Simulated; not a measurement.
# Two self-consistent states of EuN

Aim: solve EuN (a known structure type filled with other elements, at an estimated volume) from each of its saved states, at one geometry and mesh, and see which is lowest and how they differ.

Computed, not measured: unnamed code, DFT, HSE06, plane waves, PAW.

## (1) The cell

Symmetry: Fm-3m, No. 225, cubic system. The conventional cell has a = 5.254 Å, b = 5.254 Å, c = 5.254 Å, α = 90.00°, β = 90.00°, γ = 90.00°. N (site symmetry m-3m) has 6 Eu at 2.63 Å as nearest neighbours. Eu (site symmetry m-3m) has 6 N at 2.63 Å as nearest neighbours.

The coordinates stand in the input below.

The states: A, no atom with a moment over 0.3 μB (no spin polarisation); B, Eu2 up (collinear spin).

## (2) State A: the run

Input file input.yaml:

```yaml
crystal:
  lattice:
    - [0.0, 2.626865, 2.626865]
    - [2.626865, 0.0, 2.626865]
    - [2.626865, 2.626865, 0.0]
  atoms:
    - { symbol: "N", position: [0.5, 0.5, 0.5] }
    - { symbol: Eu, position: [0.0, 0.0, 0.0] }
kpoints:
  mp_grid: { grid: [4, 4, 4], shift: [0, 0, 0] }
magnetization:
  spin_polarized: false
scf:
  occupations: { method: fermi_dirac }
hamiltonian:
  pseudopotentials: { kind: paw }
  xc: hse06
basis:
  ecutwfc: 420
  fft_grid_basis: typed
output:
  forces: true
  stress: true
  eigenvalues: true
  bader: true
  populations: true
  elf: true
  write_potential: true
  volumetric_format: npy
  dos:
    e_range: [-12, 8]
    de: 0.05
    projected: { site_lists: { Eu: [Eu], "N": ["N"] } }
```

Started as:

```console
$ dft run input.yaml --threads 2 --pin off --max-ram 5120MiB --backend cpu --events-out ev --progress --plain --runs-dir out
```

## (4) Run from state B

input.yaml: that of step 2 with these lines changed.

```diff
@@ -6,4 +6,5 @@
   atoms:
-    - { symbol: "N", position: [0.5, 0.5, 0.5] }
-    - { symbol: Eu, position: [0.0, 0.0, 0.0] }
+    - { symbol: "N", position: [0.5, 0.5, 0.5], spin: -0.18 }
+    - { symbol: Eu, position: [0.0, 0.0, 0.0], spin: 6.04 }
+  symmetry: { detect: false, time_reversal: true }
 kpoints:
@@ -11,3 +12,3 @@
 magnetization:
-  spin_polarized: false
+  spin_polarized: true
 scf:
```

(Steps that only read results are left out.)

**Question.** What will these runs give? Wanted: for each run, free energy; largest site moment; size of the net moment; gap; pressure; largest force.

The runs gave:

| state | free energy (meV/atom) | largest site moment (μB) | size of the net moment (μB/cell) | gap (eV) | pressure (GPa) | largest force (eV/Å) | SCF cycles |
| --- | --- | --- | --- | --- | --- | --- | --- |
| A | 3435.1 | – | – | 1.60 | -18.3 | 0.00 | 52 |
| B | 0.0 | 6.04 | 6.00 | 0.38 | -15.9 | 0.00 | 410 |

What this shows: State B wins by 3435.1 meV per atom over A. At the same volume their pressures differ by 2.5 GPa. Not all runs allow spin: where it is off, the gap in energy is mostly the cost of forbidding moments, not two ends of one search.

Keep in mind: a band edge lies within two smearing widths of the Fermi level; open f shell without moments; hybrid functional on a coarse k mesh, so gap or metal on the mesh may not be true; the exchange threshold is loose for a stress; the SCF threshold is loose for a stress.

Time and hardware: of two timed runs behind this (inputs of 2 atoms), the shorter took 13 s of wall time and the longer 3.4 min, on 2 threads of Intel Xeon 6975P-C (Granite Rapids). The hosts were shared, and the program was a development build.
